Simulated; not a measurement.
# WSe3: a trial structure relaxed

Aim: relax WSe3 from this start, BiF3 (D0_3) type (Fm-3m, No. 225), and see where it ends.

Method: DFT PBE, scalar-relativistic, plane waves, PAW.

3 further runs of the same task are left out: 3 set aside as unsound or not needed.

### 1 The structure to begin with

It takes space group Fm-3m (No. 225, cubic). Conventional cell: a = 7.556 Å, b = 7.556 Å, c = 7.556 Å, α = 90.00°, β = 90.00°, γ = 90.00°. W (site symmetry m-3m) has 8 Se at 3.27 Å as nearest neighbours. Se (site symmetry m-3m) is surrounded by 8 Se at 3.27 Å. Around Se (site symmetry -43m) lie 4 W at 3.27 Å and 4 Se at 3.27 Å.

Structure file:

```
W Se
1.0
     0.00000    3.77781    3.77781
     3.77781    0.00000    3.77781
     3.77781    3.77781    0.00000
W Se
1 3
Cartesian
  0.0000 0.0000 0.0000
  3.7778 3.7778 3.7778
  1.8889 1.8889 1.8889
  5.6667 5.6667 5.6667
```

This is candidate A: BiF3 (D0_3) type (Fm-3m, No. 225).

### 2 A first look at the start (candidate A)

Contents of input.yaml:

```yaml
crystal:
  lattice:
    - [0.0, 3.7778136038, 3.7778136038]
    - [3.7778136038, 0.0, 3.7778136038]
    - [3.7778136038, 3.7778136038, 0.0]
  atoms:
    - { symbol: W, position: [0.0, 0.0, 0.0] }
    - { symbol: Se, position: [0.5, 0.5, 0.5] }
    - { symbol: Se, position: [0.25, 0.25, 0.25] }
    - { symbol: Se, position: [0.75, 0.75, 0.75] }
basis:
  ecutwfc: 420
kpoints:
  mp_grid: { grid: [4, 4, 4] }
hamiltonian:
  xc: pbe
scf:
  occupations: { method: gaussian, width: 0.1 }
  lower_state_search: "off"
output:
  forces: true
  stress: true
  eigenvalues: true
```

The run is started by

```
> dft run input.yaml --threads 1 --pin off --max-ram 2560MiB --backend cpu --events-out ev --progress --plain --runs-dir out
```

What it wrote, cut to the lines that bear on the results:

```text
Warning: RAYON_NUM_THREADS=1 ignored (pool sized by the plan → 1); use --threads N
[...]
Pseudopotentials: kind: paw
Pseudopotential: W, paw, valence charge 14, recommended cutoff 420 eV (normal), W.paw
Pseudopotential: Se, paw, valence charge 16, recommended cutoff 420 eV (normal), Se.paw
Functional definition: PBE
[...]
Crystal: 4 atoms, lattice volume = 107.833 Å³
Basis set: ecut = 420 eV, 2085 PW (Γ), exchange–correlation on 72×72×72 points (8 copies of the dense FFT grid, shifted against one another)
Bands: 38, of which v1, the nominal top of the filled ones, is band 31 counted from 1 (30 counted from 0)
Symmetry: 48 space group operations
Space group: Fm-3m (ITA 225), of the structure as read, at distance tolerance 4.8e-5 Å
[...]
SCF converged after 7 iterations
Free energy (F): -26785.974402 eV
[...]
E sigma→0 (E₀):  -26785.965511 eV
Entropy (-TS):   -0.017781 eV (-4.445 meV/atom)
Fermi energy:    8.073958 eV
[...]
--- Forces (eV/Å), atoms counted from 1 ---
  atom   1  W     -0.00000000     0.00000000    -0.00000000
  atom   2  Se     0.00000000    -0.00000000     0.00000000
  atom   3  Se    -0.00000000     0.00000000     0.00000000
  atom   4  Se    -0.00000000     0.00000000     0.00000000
[...]
--- Stress (GPa, compression-positive) ---
      -19.354671       0.000000      -0.000000
        0.000000     -19.354671      -0.000000
        0.000000      -0.000000     -19.354671
  P = ⅓ Tr σ = -19.3547 GPa (-193.547 kbar)
--- Band table (eV; the first three rows and the last of 8) ---
[...]
```

Wall time 3 s (1 thread of Arm Neoverse V1, shared host); peak memory 0.35 GiB.

Read-out: pressure -19.4 GPa, largest force 0.00 eV/Å, gap on this mesh none (metal). Stress or forces are large, so a loose relaxation on a coarse mesh comes first.

### 3 Rough relaxation on the coarse mesh (candidate A)

Contents of input.yaml:

```yaml
crystal:
  lattice:
    - [0.0, 3.7778136038, 3.7778136038]
    - [3.7778136038, 0.0, 3.7778136038]
    - [3.7778136038, 3.7778136038, 0.0]
  atoms:
    - { symbol: W, position: [0.0, 0.0, 0.0], spin: 2.33 }
    - { symbol: Se, position: [0.5, 0.5, 0.5], spin: -0.85 }
    - { symbol: Se, position: [0.25, 0.25, 0.25], spin: -0.47 }
    - { symbol: Se, position: [0.75, 0.75, 0.75], spin: -0.47 }
basis:
  ecutwfc: 420
kpoints:
  mp_grid: { grid: [4, 4, 4] }
hamiltonian:
  xc: pbe
scf:
  occupations: { method: gaussian, width: 0.1 }
  lower_state_search: "off"
output:
  forces: true
  stress: true
  eigenvalues: true
  populations: true
magnetization:
  spin_polarized: true
relax:
  adjacent_minimum: "off"
  f_tol: 0.04
  max_steps: 70
  cell: { stress_tol: 0.4 }
```

The run is started by

```
> dft run input.yaml --threads 1 --pin off --max-ram 2560MiB --backend cpu --events-out ev --progress --plain --runs-dir out
```

What it wrote:

```text
Warning: RAYON_NUM_THREADS=1 ignored (pool sized by the plan → 1); use --threads N
Engine: dft, aarch64-unknown-linux-gnu
[... 4 set-up lines as earlier in the session ...]
  parameter kappa = 0.804
  parameter beta = 0.06672455060314922
  exchange = pbe_x(kappa = kappa, mu = beta*pi^2/3)
  correlation = pbe_c(beta = beta)
Crystal: 4 atoms, lattice volume = 107.833 Å³
Basis set: ecut = 420 eV, 2085 PW (Γ), exchange–correlation on 72×72×72 points (8 copies of the dense FFT grid, shifted against one another)
Bands: 40, of which v1, the nominal top of the filled ones, is band 31 counted from 1 (30 counted from 0)
[... 2 set-up lines as earlier in the session ...]
Magnetic group: BNS 225.116 (UNI 1618), of the structure as read, at distance tolerance 4.8e-5 Å
k-points: 8 of 64
Non-local potential: W, projectors of the file, l = 0: 3, l = 1: 2, l = 2: 2, l = 3: 1
Non-local potential: Se, projectors of the file, l = 0: 2, l = 1: 2, l = 2: 3, l = 3: 1
PAW form: soft (Blöchl's): semilocal exchange-correlation on the pseudo side does not see the compensation charge
PAW one-centre angular grid: W, 590 points (default); XC on 64 Gauss nodes
PAW one-centre angular grid: Se, 590 points (default); XC on 64 Gauss nodes
Initial density: superposition of atomic densities (chi_scale 0.1, normalization cell)
Starting moments: Σ|m| = 4.12 μB on 4 of 4 sites
Initial wavefunctions: pseudopotential atomic-orbital guess
Functional: x = pbe(κ = 0.804, μ = 0.2195149727645171), c = pbe(β = 0.06672455060314922)
SCF iter   1: F=—  HF=-26786.608062 eV  |F-HF|=—  |Δ(HF+E_count)|=         —  Δρ=6.99e-2 (↑6.99e-2 ↓4.93e-2)  dr2=1.23e1  dr2_m=2.73e0  M=0.335 μB ∫|m|=1.972 μB  β_m=0.30  ethr=3.10e-3  ⟨swp⟩=6.4  Hψ=2496  notcnv=0
preconditioner: auto → Kerker (q_TF=auto, 2.488 Å⁻¹)  [metal: Δε(μ)=0.038 eV  Ē_g=7.852 eV  σ=0.100 eV  W_gap=0.21  n_scr=26 (ndim 8)  ℏωp=17.5 eV  f_vac=0.000  D(μ)=2.80/eV (n_scr^D=14)]
spin=Collinear: Kerker preconditioning applied to the charge; magnetization (m = ρ↑ − ρ↓) channel mixes plain (no charge-response kernel on spin).
SCF iter   2: F=—  HF=-26785.966682 eV  |F-HF|=—  |Δ(HF+E_count)|=   6.41e-1  Δρ=3.57e-2 (↑3.35e-2 ↓3.57e-2)  dr2=6.91e-1  dr2_m=1.09e0  M=0.853 μB ∫|m|=2.773 μB  β_m=0.30  ethr=3.10e-3  ⟨swp⟩=2.7  Hψ=912  notcnv=0  defer=44
SCF iter   3: F=—  HF=-26786.037960 eV  |F-HF|=—  |Δ(HF+E_count)|=   7.13e-2  Δρ=2.45e-2 (↑2.40e-2 ↓2.45e-2)  dr2=1.43e-1  dr2_m=5.51e-1  M=0.770 μB ∫|m|=2.875 μB  β_m=0.30  ethr=1.11e-3  ⟨swp⟩=2.0  Hψ=686  notcnv=0  defer=44
SCF iter   4: F=—  HF=-26786.107897 eV  |F-HF|=—  |Δ(HF+E_count)|=   6.99e-2  Δρ=1.75e-2 (↑1.63e-2 ↓1.75e-2)  dr2=1.83e-2  dr2_m=2.78e-1  M=0.708 μB ∫|m|=3.058 μB  β_m=0.30  ethr=2.30e-4  ⟨swp⟩=2.0  Hψ=894  notcnv=0  defer=45
SCF iter   5: F=—  HF=-26786.145483 eV  |F-HF|=—  |Δ(HF+E_count)|=   3.76e-2  Δρ=1.22e-2 (↑1.17e-2 ↓1.22e-2)  dr2=2.18e-3  dr2_m=1.41e-1  M=0.724 μB ∫|m|=3.155 μB  β_m=0.30  ethr=2.95e-5  ⟨swp⟩=2.0  Hψ=1005  notcnv=0  defer=45
SCF iter   6: F=—  HF=-26786.170993 eV  |F-HF|=—  |Δ(HF+E_count)|=   2.55e-2  Δρ=8.81e-3 (↑8.53e-3 ↓8.81e-3)  dr2=3.75e-4  dr2_m=7.41e-2  M=0.710 μB ∫|m|=3.270 μB  β_m=1.00  ethr=3.51e-6  ⟨swp⟩=2.0  Hψ=968  notcnv=0  defer=45
SCF iter   7: F=—  HF=-26786.204921 eV  |F-HF|=—  |Δ(HF+E_count)|=   3.39e-2  Δρ=2.89e-3 (↑2.89e-3 ↓2.36e-3)  dr2=5.56e-4  dr2_m=6.65e-3  M=0.698 μB ∫|m|=3.592 μB  β_m=1.00  ethr=6.06e-7  ⟨swp⟩=3.0  Hψ=1433  notcnv=0  defer=45
SCF iter   8: F=—  HF=-26786.222893 eV  |F-HF|=—  |Δ(HF+E_count)|=   1.80e-2  Δρ=1.90e-3 (↑1.90e-3 ↓1.78e-3)  dr2=3.32e-4  dr2_m=3.20e-3  M=0.678 μB ∫|m|=3.820 μB  β_m=1.00  ethr=6.06e-7  ⟨swp⟩=2.2  Hψ=1208  notcnv=0  defer=45
SCF iter   9: F=—  HF=-26786.231438 eV  |F-HF|=—  |Δ(HF+E_count)|=   8.54e-3  Δρ=1.30e-3 (↑1.19e-3 ↓1.30e-3)  dr2=1.26e-4  dr2_m=1.51e-3  M=0.659 μB ∫|m|=3.981 μB  β_m=1.00  ethr=5.35e-7  ⟨swp⟩=2.1  Hψ=1102  notcnv=0  defer=45
SCF iter  10: F=—  HF=-26786.235621 eV  |F-HF|=—  |Δ(HF+E_count)|=   4.18e-3  Δρ=1.13e-3 (↑1.13e-3 ↓7.45e-4)  dr2=7.29e-4  dr2_m=8.29e-4  M=0.650 μB ∫|m|=4.096 μB  β_m=0.30  ethr=2.03e-7  ⟨swp⟩=2.2  Hψ=1116  notcnv=0  defer=45
Mixer restart at iter 10: flushing history
spin-set hold released at iteration 10 (site moments contracting): the magnetisation degrees of freedom join the quasi-Newton model from the next iteration; the mixer history was flushed
SCF iter  11: F=—  HF=-26786.236958 eV  |F-HF|=—  |Δ(HF+E_count)|=   1.34e-3  Δρ=7.88e-4 (↑7.79e-4 ↓7.88e-4)  dr2=1.10e-4  dr2_m=5.85e-4  M=0.648 μB ∫|m|=4.114 μB  β_m=0.65  ethr=2.03e-7  ⟨swp⟩=2.0  Hψ=916  notcnv=0  defer=45
SCF iter  12: F=—  HF=-26786.239140 eV  |F-HF|=—  |Δ(HF+E_count)|=   2.18e-3  Δρ=1.09e-3 (↑1.09e-3 ↓1.71e-4)  dr2=2.77e-3  dr2_m=3.76e-4  M=0.649 μB ∫|m|=4.192 μB  β_m=0.58  ethr=1.77e-7  ⟨swp⟩=2.1  Hψ=1100  notcnv=0  defer=45
SCF iter  13: F=—  HF=-26786.239198 eV  |F-HF|=—  |Δ(HF+E_count)|=   5.83e-5  Δρ=3.71e-4 (↑3.71e-4 ↓3.52e-4)  dr2=2.07e-5  dr2_m=1.25e-4  M=0.643 μB ∫|m|=4.212 μB  β_m=0.79  ethr=1.77e-7  ⟨swp⟩=2.0  Hψ=965  notcnv=0  defer=45
SCF iter  14: F=—  HF=-26786.239556 eV  |F-HF|=—  |Δ(HF+E_count)|=   3.58e-4  Δρ=5.30e-5 (↑4.57e-5 ↓5.30e-5)  dr2=1.18e-6  dr2_m=2.23e-6  M=0.636 μB ∫|m|=4.285 μB  β_m=0.86  ethr=3.33e-8  ⟨swp⟩=2.8  Hψ=1150  notcnv=0  defer=45
SCF iter  15: F=—  HF=-26786.239562 eV  |F-HF|=—  |Δ(HF+E_count)|=   6.00e-6  Δρ=2.53e-5 (↑2.53e-5 ↓1.03e-5)  dr2=2.16e-6  dr2_m=1.56e-7  M=0.635 μB ∫|m|=4.296 μB  β_m=0.74  ethr=1.90e-9  ⟨swp⟩=2.5  Hψ=1113  notcnv=0  defer=45
iter 16 did not close the SCF: its close was put off for a magnetic moment that had not settled (scf_convergence_deferred on its scf_iter line)
SCF iter  16: F=-26786.239561 eV  HF=-26786.239561 eV  |F-HF|=2.85e-8  |Δ(HF+E_count)|=   8.56e-7  Δρ=8.50e-6 (↑8.50e-6 ↓5.03e-6)  dr2=4.09e-8  dr2_m=3.23e-8  M=0.635 μB ∫|m|=4.297 μB  β_m=0.87  ethr=1.61e-10  ⟨swp⟩=8.0  Hψ=3043  notcnv=0
SCF iter  17: F=-26786.239561 eV  HF=-26786.239561 eV  |F-HF|=1.14e-9  |Δ(HF+E_count)|=   5.27e-8  Δρ=2.39e-6 (↑2.39e-6 ↓1.47e-6)  dr2=6.88e-9  dr2_m=2.69e-9  M=0.635 μB ∫|m|=4.297 μB  ethr=6.60e-11  ⟨swp⟩=2.0  Hψ=2104  notcnv=0
SCF 1 converged in 17 iterations: F = -26786.239561 eV  dr2 = 6.88e-9
relax step   1: F+E_penalty+E_count = -26786.23956141 eV  Δ(F+E_penalty+E_count) = +0.000e0 eV  max|allowed force component| = 1.735e-18 eV/Å  Δτ_max = 0.0000 Å  P = -16.539 GPa  Ω = 107.833 Å³  (17 SCF iters, dr2 threshold 1.00e-7 eV, accepted)
[... from here on, the SCF cycles and remarks between the steps are left out ...]
relax step   2: F+E_penalty+E_count = -26787.80895898 eV  Δ(F+E_penalty+E_count) = -1.569e0 eV  max|allowed force component| = 1.850e-17 eV/Å  Δτ_max = 0.0000 Å  P = -16.198 GPa  Ω = 92.819 Å³  energy of the carried Pulay correction = +1.382e-3 eV  (11 SCF iters, dr2 threshold 4.00e-7 eV, accepted)
relax step   3: F+E_penalty+E_count = -26789.01766041 eV  Δ(F+E_penalty+E_count) = -1.209e0 eV  max|allowed force component| = 3.238e-17 eV/Å  Δτ_max = 0.0000 Å  P = -10.547 GPa  Ω = 79.267 Å³  energy of the carried Pulay correction = +2.993e-3 eV  (11 SCF iters, dr2 threshold 4.00e-7 eV, accepted)
relax step   4: F+E_penalty+E_count = -26789.23983300 eV  Δ(F+E_penalty+E_count) = -2.222e-1 eV  max|allowed force component| = 5.060e-18 eV/Å  Δτ_max = 0.0000 Å  P = +6.973 GPa  Ω = 67.103 Å³  energy of the carried Pulay correction = +4.889e-3 eV  (14 SCF iters, dr2 threshold 4.00e-7 eV, accepted)
relax step   5: F+E_penalty+E_count = -26789.32083777 eV  Δ(F+E_penalty+E_count) = -8.100e-2 eV  max|allowed force component| = 1.330e-17 eV/Å  Δτ_max = 0.0000 Å  P = +0.683 GPa  Ω = 70.560 Å³  energy of the carried Pulay correction = +4.295e-3 eV  (13 SCF iters, dr2 threshold 4.00e-7 eV, accepted)
relax step   6: F+E_penalty+E_count = -26789.32162430 eV  Δ(F+E_penalty+E_count) = -7.865e-4 eV  max|allowed force component| = 1.214e-17 eV/Å  Δτ_max = 0.0000 Å  P = +0.006 GPa  Ω = 70.958 Å³  energy of the carried Pulay correction = +4.230e-3 eV  (8 SCF iters, dr2 threshold 4.00e-7 eV, accepted)
relax step   7: F+E_penalty+E_count = -26789.31903643 eV  Δ(F+E_penalty+E_count) = +2.588e-3 eV  max|allowed force component| = 1.099e-17 eV/Å  Δτ_max = 0.0000 Å  P = -0.002 GPa  Ω = 70.958 Å³  stress off target by 2.17e-3 GPa  SCF on the basis re-selected at this cell (its energy is not comparable with the rows above)  (5 SCF iters)
basis re-selected at this cell: Δ(F+E_penalty+E_count) = +2.588e-3 eV, ΔP = -0.008 GPa vs the last step (what re-selecting the basis moved, of the pressure what is left beyond the Pulay correction that the steps carried, after the strain that the cell walked since its last selection, with what the two solves' SCF thresholds leave and, on support functions, any second-order correction that the steps lacked; it is no measure of the basis error at this ecutwfc). The dense FFT grid was sized anew with the basis: this SCF ran on 32×32×32 points, the steps before it on 36×36×36, so part of this shift can come from that change (see relax.cell in the input reference). This SCF's stress stands 2.17e-3 GPa from its target on what of the cell is left free (relax.cell.stress_tol is 4.00e-1 GPa) and its largest allowed force component is 1.10e-17 eV/Å (relax.f_tol is 4.00e-2 eV/Å): within both
SCF converged after 5 iterations
Magnetization: 0.7324 μB (31.3662 up, 30.6338 down)
Absolute magnetization: 0.7328 μB (∫|ρ↑−ρ↓|, with the PAW one-centre terms)
Spin contamination: 0.0229 ħ² per cell (⟨S²⟩ above its minimum at these occupations)
Per-site moments (μB) at R_I (Å): [(0.43319481116750863, 1.1738451052520824), (0.1010396312202131, 1.1738451052520824), (0.0142259571910521, 1.1738451052520833), (0.014225957191052166, 1.1738451052520824)]
Free energy (F): -26789.319036 eV
Harris-Foulkes:  -26789.319036 eV  (|F-HF|=6.18e-10)
Internal energy: -26789.294355 eV  (E = F + TS)
E sigma→0 (E₀):  -26789.306696 eV
Entropy (-TS):   -0.024682 eV (-6.170 meV/atom)
Fermi energy:    15.407107 eV
--- Per-component energies (eV) ---
  E_band       = -1025.458028
  E_kinetic    = 802.219160
  E_local      = -6475.810585  (includes V_loc(G=0)·N_el)
  E_nonlocal   = -1779.989687
  E_hartree    = 3217.486698
  E_xc         = -578.479878
  E_vxc        = -532.244793  (∫ρ·V_xc dr)
  E_paw        = -14299.598985  (= ΣΔE_a)
  E_vpaw       = 525.393306  (= ΣTr[D̂ρ^β])
  E_aug_tail   = -0.001835  (compensation charges beyond the density's cutoff)
  E_ewald      = -7675.119243
  E_smearing   = -0.024682  (= −TS)
  E_closure    = -0.000000  (closes the sum)
  Σ components = -26789.319036   (vs F -26789.319036, Δ=0.00e0)
--- Forces (eV/Å), atoms counted from 1 ---
  atom   1  W      0.00000000    -0.00000000     0.00000000
  atom   2  Se    -0.00000000     0.00000000     0.00000000
  atom   3  Se     0.00000000     0.00000000    -0.00000000
  atom   4  Se    -0.00000000    -0.00000000     0.00000000
  max |Σ_I F_I| component: 4.63e-18 eV/Å
--- Stress (GPa, compression-positive) ---
       -0.002167       0.000000       0.000000
        0.000000      -0.002167       0.000000
        0.000000       0.000000      -0.002167
  P = ⅓ Tr σ = -0.0022 GPa (-0.022 kbar)
--- Band table (eV; the first three rows and the last of 16) ---
  k-point 0 ↑: bands = ["-59.3296", "-33.3677", "-33.3677", "-33.3677", "-33.3631", "-33.3631", "-32.9637", "-32.9637", "-32.9618", "-32.9618", "-32.9618", "-32.9592", "-32.9592", "-32.9592", "-32.9573", "-32.9573", "-23.5360", "-23.5360", "-23.5360", "-1.3882", "3.2687", "4.4656", "9.6461", "9.6461", "9.6461", "11.0688", "11.0688", "11.0688", "13.8285", "13.8285", "14.8743", "14.8743", "14.8743", "18.0007", "18.0492", "18.0492", "18.0492", "23.0881", "23.0881", "24.6344"]
[... 3 lines left out ...]
--- Relaxed structure (6 steps of the walk, 6 accepted, 1 SCFs on fresh bases) ---
  F+E_penalty+E_count = -26789.31903643 eV   max|allowed force component| = 1.099e-17 eV/Å   (the final SCF, on the basis selected at the relaxed cell)
  cell:  # Å, volume = 70.9576 Å³
    - [-4.789649702606422e-33, 3.285914121232557, 3.2859141212325573]
    - [3.285914121232557, -2.853408346736963e-33, 3.2859141212325573]
    - [3.285914121232557, 3.285914121232557, -1.6559959106910666e-33]
  atoms:
    - { symbol: W, position: [3.455920617682243e-34, -3.3400871199083075e-34, -1.3101797491765332e-34] }
    - { symbol: Se, position: [0.5000000000000001, 0.5000000000000001, 0.5000000000000001] }
    - { symbol: Se, position: [0.25000000000000006, 0.25000000000000006, 0.25000000000000006] }
    - { symbol: Se, position: [0.75, 0.75, 0.7500000000000004] }
--- Löwdin populations: 4 sites ---
  site symbol       q [e]    m [muB]
     0      W     13.5440     0.5803
     1     Se     15.9315     0.1184
     2     Se     16.0766     0.0091
     3     Se     16.0766     0.0091
  spilling = 0.005988 (of n_electrons = 62.000000)
```

Wall time 50 s (1 thread of Arm Neoverse V1, shared host); peak memory 0.41 GiB.

The steps of the relaxation:

```csv
step,energy from step 1 (eV/cell),largest force component (eV/Å),pressure (GPa),volume (Å³)
1,0.0000,0.0000,-16.54,107.83
2,-1.5694,0.0000,-16.20,92.82
3,-2.7781,0.0000,-10.55,79.27
4,-3.0003,0.0000,6.97,67.10
5,-3.0813,0.0000,0.68,70.56
6,-3.0821,0.0000,0.01,70.96
7,-3.0795,0.0000,0.00,70.96
```

Step 1 is the start. Step 7 repeats the geometry before it on a plane-wave basis chosen anew for that cell, so its energy need not be comparable with the rows above.

Lengths and angles in the start's conventional setting:

|  | before | after | change |
| --- | --- | --- | --- |
| a (Å) | 7.556 | 6.572 | -13.0 % |
| b (Å) | 7.556 | 6.572 | -13.0 % |
| c (Å) | 7.556 | 6.572 | -13.0 % |
| volume (Å³/atom) | 26.96 | 17.74 | -34.2 % |
| shortest distance (Å) | 3.272 | 2.846 | -13.0 % |
| space group (0.01 Å) | Fm-3m | Fm-3m | same |

Forces and stress were held to the start's 48 operations: a distortion of lower symmetry was not tested.

By site:

```csv
atom,moment in the atom's sphere (μB),Löwdin electrons
W1,0.43,13.54
Se2,0.10,15.93
Se3,0.01,16.08
Se4,0.01,16.08
```

The Löwdin counts miss 0.37 of the 62 electrons, which the atomic orbitals do not span, so they are no charges.

(Part 1 of 3 ends here.)
